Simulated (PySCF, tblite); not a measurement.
# C5H10GeN2: geometry, infrared bands and NMR shifts

Aim: predict the infrared bands and NMR shifts of C5H10GeN2 (`C=C[C@@H](C#N)[Ge@H]([CH3])[NH2]`).

Computed with tblite 0.8.0 and PySCF 2.14.0, with density-fitted response routines of our own, on a single molecule in the gas phase. Atoms are numbered from 0 throughout.

### Step 1. The starting structure

18 atoms, charge 0, multiplicity 1; geometry from: force field or distance geometry start.

Bonds of the start (Å): C0–C1 1.35, C1–C2 1.47, C2–C3 1.49, C3–N4 1.15, C2–Ge5 1.92, Ge5–C6 1.91, Ge5–N7 1.88, C0–H8 1.10, C0–H9 1.07, C1–H10 1.10, C2–H11 1.12, Ge5–H12 1.58, C6–H13 1.09, C6–H14 1.11, C6–H15 1.13, N7–H16 1.05, N7–H17 1.03.

### Step 2. Optimising the geometry with GFN2-xTB

What the job is given:

```
{"job": {"kind": "relax", "xc": "GFN2-xTB", "basis": "xTB"}, "charge": 0, "multiplicity": 1}
C      2.950900    -0.610500    -0.241800
C      1.626400    -0.600300    -0.512700
C      0.746200     0.458100     0.004200
C      0.585600     1.481700    -1.072700
N      0.450200     2.283600    -1.891000
Ge    -0.942900    -0.123200     0.715900
C     -1.993200    -1.246400    -0.408800
N     -1.934700     1.433500     1.063500
H      3.357200     0.208700     0.368000
H      3.584800    -1.395400    -0.610600
H      1.162400    -1.403800    -1.109400
H      1.279200     0.956500     0.850600
H     -0.656100    -0.901100     2.057500
H     -1.827500    -1.145000    -1.478100
H     -1.914600    -2.304500    -0.068900
H     -3.075600    -0.973700    -0.218100
H     -1.549900     2.219700     0.479800
H     -1.857000     1.668300     2.061000
```

Run with:

```console
OMP_NUM_THREADS=1 python probes_run.py task.json out
```

The driver reads the jobs from task.json and runs them one after another.

The program printed:

```text
step      E/eV     max force
  0    -638.65883    2.526
  1    -638.91041    1.581
  2    -638.94813    2.910
  3    -638.98008    1.986
  4    -639.01291    0.556
  5    -639.02908    0.294
  6    -639.06019    0.418
  7    -639.07353    0.331
  8    -639.08385    0.186
  9    -639.09289    0.207
 10    -639.10190    0.232
 11    -639.10835    0.214
 12    -639.11272    0.142
 13    -639.11635    0.157
 14    -639.12070    0.185
 15    -639.12609    0.214
 16    -639.13204    0.216
 17    -639.13803    0.183
 18    -639.14444    0.213
 19    -639.15128    0.196
 20    -639.15705    0.220
 21    -639.16113    0.179
 22    -639.16461    0.155
 23    -639.16880    0.201
 24    -639.17362    0.186
 25    -639.17798    0.177
 26    -639.18150    0.155
 27    -639.18527    0.170
 28    -639.19037    0.210
 29    -639.19585    0.234
 30    -639.19913    0.248
 31    -639.20181    0.222
 32    -639.20440    0.137
 33    -639.21020    0.186
 34    -639.21410    0.205
 35    -639.21878    0.157
 36    -639.22190    0.167
 37    -639.22522    0.178
 38    -639.22966    0.172
 39    -639.23459    0.201
 40    -639.23826    0.252
 41    -639.24230    0.152
 42    -639.24523    0.126
 43    -639.24744    0.118
 44    -639.24944    0.113
 45    -639.25132    0.101
 46    -639.25273    0.080
 47    -639.25353    0.070
 48    -639.25419    0.068
 49    -639.25484    0.075
 50    -639.25568    0.097
 51    -639.25646    0.109
 52    -639.25757    0.105
 53    -639.25870    0.099
 54    -639.25988    0.125
 55    -639.26113    0.145
 56    -639.26248    0.135
 57    -639.26383    0.107
 58    -639.26484    0.079
 59    -639.26568    0.073
 60    -639.26654    0.089
 61    -639.26740    0.067
 62    -639.26803    0.056
 63    -639.26853    0.061
 64    -639.26911    0.065
 65    -639.27000    0.086
 66    -639.27093    0.075
 67    -639.27158    0.050
 68    -639.27202    0.058
 69    -639.27252    0.068
 70    -639.27326    0.077
 71    -639.27440    0.095
 72    -639.27550    0.083
 73    -639.27634    0.060
 74    -639.27699    0.073
 75    -639.27771    0.059
 76    -639.27848    0.074
 77    -639.27949    0.085
 78    -639.28065    0.087
 79    -639.28213    0.117
 80    -639.28319    0.115
 81    -639.28408    0.064
 82    -639.28465    0.084
 83    -639.28541    0.070
 84    -639.28596    0.057
 85    -639.28645    0.058
 86    -639.28683    0.047
 87    -639.28727    0.047
 88    -639.28772    0.043
 89    -639.28800    0.049
 90    -639.28825    0.031
 91    -639.28842    0.024
 92    -639.28857    0.023
 93    -639.28874    0.024
 94    -639.28888    0.023
 95    -639.28899    0.024
 96    -639.28910    0.023
 97    -639.28922    0.023
 98    -639.28933    0.024
 99    -639.28944    0.023
100    -639.28955    0.028
101    -639.28967    0.030
102    -639.28982    0.024
103    -639.28999    0.024
104    -639.29020    0.026
105    -639.29042    0.031
106    -639.29062    0.036
107    -639.29078    0.034
108    -639.29089    0.029
109    -639.29096    0.026
110    -639.29099    0.016
111    -639.29101    0.015
112    -639.29104    0.016
113    -639.29110    0.019
114    -639.29115    0.016
115    -639.29120    0.016
116    -639.29124    0.014
117    -639.29127    0.011
118    -639.29129    0.013
119    -639.29132    0.011
120    -639.29134    0.008
```

Step by step: (not every step is listed)

```
step  energy from step 0 (eV)  largest force (eV/Å)
   0                   0.0000                2.5261
   1                  -0.2516                1.5811
   2                  -0.2893                2.9099
   3                  -0.3213                1.9855
   4                  -0.3541                0.5560
   5                  -0.3703                0.2940
   6                  -0.4014                0.4175
   7                  -0.4147                0.3312
   8                  -0.4250                0.1863
  18                  -0.4856                0.2127
  28                  -0.5315                0.2102
  38                  -0.5708                0.1716
  48                  -0.5954                0.0677
  58                  -0.6060                0.0788
  68                  -0.6132                0.0584
  78                  -0.6218                0.0867
  88                  -0.6289                0.0434
  98                  -0.6305                0.0235
 108                  -0.6321                0.0290
 115                  -0.6324                0.0158
 116                  -0.6324                0.0142
 117                  -0.6324                0.0112
 118                  -0.6325                0.0131
 119                  -0.6325                0.0110
 120                  -0.6325                0.0081
```

Close pairs (by a distance rule), those that changed most:

```
   bond  before (Å)  after (Å)  change (Å)
 C2–Ge5       1.923      2.065      +0.142
  C2–C3       1.494      1.425      -0.069
 Ge5–N7       1.878      1.813      -0.065
 Ge5–C6       1.905      1.969      +0.063
Ge5–H12       1.577      1.515      -0.062
 C6–H15       1.132      1.086      -0.046
 N7–H16       1.052      1.011      -0.041
  C0–C1       1.352      1.322      -0.030
```

The end geometry stands in the next job.

### Step 3. Harmonic vibrations with GFN2-xTB

What the job is given:

```
{"job": {"kind": "ir", "xc": "GFN2-xTB", "basis": "xTB"}, "charge": 0, "multiplicity": 1}
C      2.766303    -0.946743     0.036050
C      1.712334    -0.487606    -0.616171
C      0.892448     0.664283    -0.154864
C      0.427482     1.471906    -1.232849
N     -0.014716     2.097704    -2.085481
Ge    -0.816553    -0.008970     0.788813
C     -1.853461    -1.158885    -0.426975
N     -1.908531     1.326642     1.345825
H      3.110073    -0.492599     0.951767
H      3.325911    -1.794990    -0.318025
H      1.381633    -0.954414    -1.535050
H      1.445561     1.282379     0.557697
H     -0.344020    -0.693673     2.055356
H     -2.025255    -0.639560    -1.367071
H     -1.328196    -2.085753    -0.637830
H     -2.815478    -1.398064     0.016847
H     -2.426126     1.810026     0.624675
H     -1.538168     2.014635     1.985631
```

The program printed:

```text
mode    cm-1     km/mol
  1      29.5      1.70
  2      58.5      0.23
  3      86.3      5.46
  4      99.2      5.04
  5     121.1      0.56
  6     166.7      4.02
  7     171.0      2.86
  8     187.2      5.11
  9     209.7     29.70
 10     221.7      4.17
 11     360.7     13.79
 12     405.3      3.86
 13     510.5     13.70
 14     521.3    251.82
 15     550.9     37.11
 16     578.8      4.49
 17     596.3     87.38
 18     636.6     82.90
 19     668.0     50.32
 20     685.5     89.95
 21     773.7    136.22
 22     800.9    102.62
 23     810.3     80.45
 24     877.1     21.09
 25     913.9     11.48
 26    1005.1      7.50
 27    1023.9     71.61
 28    1042.0      8.72
 29    1142.0     35.79
 30    1212.9      8.45
 31    1295.1      9.32
 32    1317.2      7.21
 33    1412.5      8.48
 34    1449.5      3.43
 35    1452.3      0.28
 36    1490.0     31.47
 37    1695.6     41.47
 38    1897.3    404.69
 39    2377.2    324.68
 40    2924.5     21.26
 41    3009.8     13.71
 42    3026.1      9.58
 43    3028.8     21.69
 44    3054.2     28.52
 45    3094.0     25.57
 46    3129.4     40.49
 47    3422.4      4.36
 48    3449.8      0.53
```

Which atoms move in the most intense modes:

```
cm⁻¹  km/mol                                   atoms
 521   251.8             N7 39 %, H16 23 %, H17 20 %
 596    87.4                       H12 43 %, C6 12 %
 637    82.9                      H12 58 %, H16 11 %
 686    90.0     C2 21 %, C1 18 %, H12 15 %, H9 12 %
 774   136.2  H15 23 %, H14 20 %, H12 16 %, H16 13 %
 801   102.6  H15 25 %, H13 17 %, H12 15 %, H16 12 %
1897   404.7                                H12 99 %
2377   324.7                        C3 60 %, N4 39 %
```

### Step 4. NMR shieldings: PBE0/pcSseg-1

Settings changed since step 3:

```diff
@@ -1,2 +1,2 @@
-{"job": {"kind": "ir", "xc": "GFN2-xTB", "basis": "xTB"}, "charge": 0, "multiplicity": 1}
+{"job": {"kind": "nmr", "xc": "PBE0", "basis": "pcSseg-1"}, "charge": 0, "multiplicity": 1}
 C      2.766303    -0.946743     0.036050
```

Level: GIAO PBE0/pcSseg-1 NMR shielding, non-relativistic, gas phase.

The program printed:

```text
coarse grid: 68280 points
cycle   1  E = -2382.0122946931  dE =  1.728e-01  |g| = 1.066e+00  |ddm| = 3.962e+00
cycle   2  E = -2381.7852963760  dE =  2.270e-01  |g| = 1.462e+00  |ddm| = 1.714e+00
cycle   3  E = -2382.1156713143  dE = -3.304e-01  |g| = 4.209e-01  |ddm| = 1.332e+00
cycle   4  E = -2382.1528291888  dE = -3.716e-02  |g| = 9.960e-02  |ddm| = 3.476e-01
cycle   5  E = -2382.1545190460  dE = -1.690e-03  |g| = 2.760e-02  |ddm| = 8.718e-02
cycle   6  E = -2382.1546852039  dE = -1.662e-04  |g| = 6.207e-03  |ddm| = 2.628e-02
cycle   7  E = -2382.1546928390  dE = -7.635e-06  |g| = 1.581e-03  |ddm| = 6.852e-03
final grid: 144784 points
cycle   8  E = -2382.1546921438  dE =  1.162e-07  |g| = 1.877e-03  |ddm| = 3.961e-03
cycle   9  E = -2382.1546913335  dE =  8.103e-07  |g| = 2.688e-03  |ddm| = 3.500e-03
cycle  10  E = -2382.1546929053  dE = -1.572e-06  |g| = 2.928e-04  |ddm| = 2.092e-03
cycle  11  E = -2382.1546929270  dE = -2.163e-08  |g| = 5.073e-05  |ddm| = 3.324e-04
cycle  12  E = -2382.1546929274  dE = -4.147e-10  |g| = 7.465e-06  |ddm| = 3.428e-05
converged SCF energy = -2382.1546929274

GIAO shielding tensors (ppm)
atom      isotropic    diamagn.    paramagn.     s11        s22        s33       span
  0 C       65.486     253.139    -187.653    -46.253     82.690    160.020    206.273
  1 C       47.411     255.790    -208.379    -71.296     59.993    153.536    224.832
  2 C      155.760     254.806     -99.046    138.010    154.786    174.483     36.474
  3 C       61.713     261.837    -200.124    -53.869    -51.675    290.684    344.553
  4 N      -28.019     342.036    -370.055   -202.022   -167.343    285.309    487.330
  5 Ge    1323.561    2757.421   -1433.860   1248.787   1336.733   1385.163    136.376
  6 C      192.988     252.486     -59.498    184.154    195.013    199.798     15.643
  7 N      249.847     320.796     -70.949    228.908    249.529    271.103     42.195
  8 H       26.406      31.323      -4.917     22.418     25.314     31.487      9.069
  9 H       26.405      28.860      -2.455     23.119     25.240     30.856      7.737
 10 H       25.767      32.149      -6.382     23.241     24.506     29.554      6.314
 11 H       28.950      33.188      -4.238     25.798     27.638     33.413      7.616
 12 H       26.927      30.579      -3.653     20.403     22.119     38.257     17.854
 13 H       30.786      31.923      -1.138     25.542     28.984     37.832     12.290
 14 H       31.317      31.317      -0.000     25.644     28.620     39.686     14.042
 15 H       31.257      28.921       2.336     25.649     28.123     39.998     14.350
 16 H       30.808      32.822      -2.014     23.205     27.071     42.148     18.943
 17 H       31.293      32.256      -0.962     23.359     26.282     44.239     20.881
```

Wall time 50 s (1 thread of Arm Neoverse V2, shared host); peak memory 0.91 GiB.

The references, computed at this level on geometries of the same kind, shield at (ppm): ¹H TMS 31.72, ¹³C TMS 186.9, ¹⁵N NH3 267.7, ⁷³Ge GeMe4 1331. Their shielding less the atom's gives the shift. The references are single molecules in the gas phase, so shifts against H2O, NH3, PH3, H3PO4 or CFCl3 are not on the usual liquid scales and can be off by tens of ppm. Atoms listed in one row are averaged.

```
        atoms                                 environment  σ (ppm)  δ (ppm)
           C1                                   alkene CH     47.4    139.5
           C3                              nitrile carbon     61.7    125.2
           C0                        terminal =CH2 carbon     65.5    121.4
           C2                 allylic sp3 CH bonded to Ge    155.8     31.2
           C6                  methyl carbon bonded to Ge    193.0     -6.1
          H10                    hydrogen on an alkene CH    25.77     5.95
           H9          hydrogen on a terminal =CH2 carbon    26.40     5.31
           H8          hydrogen on a terminal =CH2 carbon    26.41     5.31
          H12    hydrogen on a germanium bonded to 2 C, N    26.93     4.79
          H11  hydrogen on an allylic sp3 CH bonded to Ge    28.95     2.77
     H16, H17         hydrogen on a nitrogen bonded to Ge    31.05     0.67
H13, H14, H15    hydrogen on a methyl carbon bonded to Ge    31.12     0.60
           N4                            nitrile nitrogen    -28.0    295.7
           N7                  nitrogen bonded to Ge, 2 H    249.8     17.9
          Ge5               germanium bonded to 2 C, N, H     1324        7
```

Charges from the same density, by scheme (e):

```
atoms  Mulliken    IAO  Hirshfeld  ESP fit
   C0     -0.13  -0.33      -0.10    -0.56
   C1     -0.14  -0.13      -0.04     0.10
   C2     -0.55  -0.40      -0.09    -0.61
   C3      0.16   0.14       0.07     0.49
   N4     -0.26  -0.28      -0.25    -0.52
  Ge5      0.77   0.93       0.43     0.82
   C6     -0.54  -0.68      -0.20    -0.70
   N7     -0.66  -0.80      -0.32    -1.01
```

Mayer bond orders: C0–C1 1.97, C1–C2 0.97, C2–C3 0.99, C3–N4 3.04, C2–Ge5 0.72, Ge5–C6 1.03, Ge5–N7 0.99.

The fields below are evaluated on a grid from the run's orbitals.

Frontier orbitals at PBE0/pcSseg-1, with the share of their density that lies nearest to each atom:

```
orbital  energy (eV)                                                      lies on
   HOMO        -7.06                      N7 29 %; C0, C2 about 16 % each; C1 9 %
   LUMO        -0.29  C0, C1 about 26 % each; H8, H9, H10 about 8 % each; Ge5 7 %
```

ELF in a plane through or near 6 of the atoms.

Ten even steps from '0' (0.00) to '9' (0.99):
```
0000000000000000000000000000
0000000000000000000000000000
0000000000000000000000000000
0000000000000000000000000000
0000000000254000000000000000
0000000001899400011000000000
0000000002999700134786100000
0000011100799621256999300000
0000135552644463345998200000
0000136794697852121131000000
0000467682365532231000000000
0003898435651036874000000000
0001797104630036325530000000
0000242001200078137872000000
0000000000000699856872000000
0000000000000799833530000000
0000000000000188410000000000
0000000000000000000000000000
0000000000000000000000000000
0000000000000000000000000000
```
The map spans 12.6 Å across and 10.1 Å up, centred on the molecule. Atoms in the plane (x, y in Å): C1 (-1.8, -0.2), C2 (-0.7, 0.8), C6 (1.4, -1.7), H11 (-1.0, 1.7), H14 (0.7, -2.5), H16 (2.9, 1.2).

On the surface of density 0.002 e/bohr³ the electrostatic potential runs from -1.82 V near N4 to 1.54 V near H17.

### Step 5. Outcome

| quantity | value |
| --- | --- |
| strongest single infrared mode (GFN2-xTB) | 1897 cm⁻¹, 405 km/mol |
| zero-point energy (GFN2-xTB) | 84.3 kcal/mol |
| ¹³C shifts against TMS (PBE0/pcSseg-1) | 139.5, 125.2, 121.4, 31.2, -6.1 ppm |
| ¹H shifts against TMS (PBE0/pcSseg-1, means over atoms taken as alike) | 5.95, 5.31, 5.31, 4.79, 2.77, 0.67, 0.60 ppm |
| ¹⁵N shifts against NH3 (PBE0/pcSseg-1) | 295.7, 17.9 ppm |
| ⁷³Ge shifts against GeMe4 (PBE0/pcSseg-1) | 7 ppm |
| surface potential, least and greatest | -1.82 V and 1.54 V |

What this shows: Over 120 steps the energy fell by 0.633 eV; of the close pairs, C2–Ge5 changed most, 1.923 to 2.065 Å. No mode is imaginary among the 48: a minimum at this level. The strongest single mode, at 1897 cm⁻¹, moves mainly H12. Unscaled tight-binding wavenumbers are off by several per cent, some by more. Its intensities can rank the bands wrongly. C1 (alkene CH) lies farthest downfield among carbon, at 139.5 ppm; an sp2 carbon of a C=C bond. H10 (hydrogen on an alkene CH) lies farthest downfield among hydrogen, at 5.95 ppm; olefinic region. At PBE0/pcSseg-1: Shielding is most anisotropic at N4 (span 487 ppm, paramagnetic term -370 ppm). Spin-orbit coupling is left out, which matters for shieldings and couplings at and beside the heavy atoms.
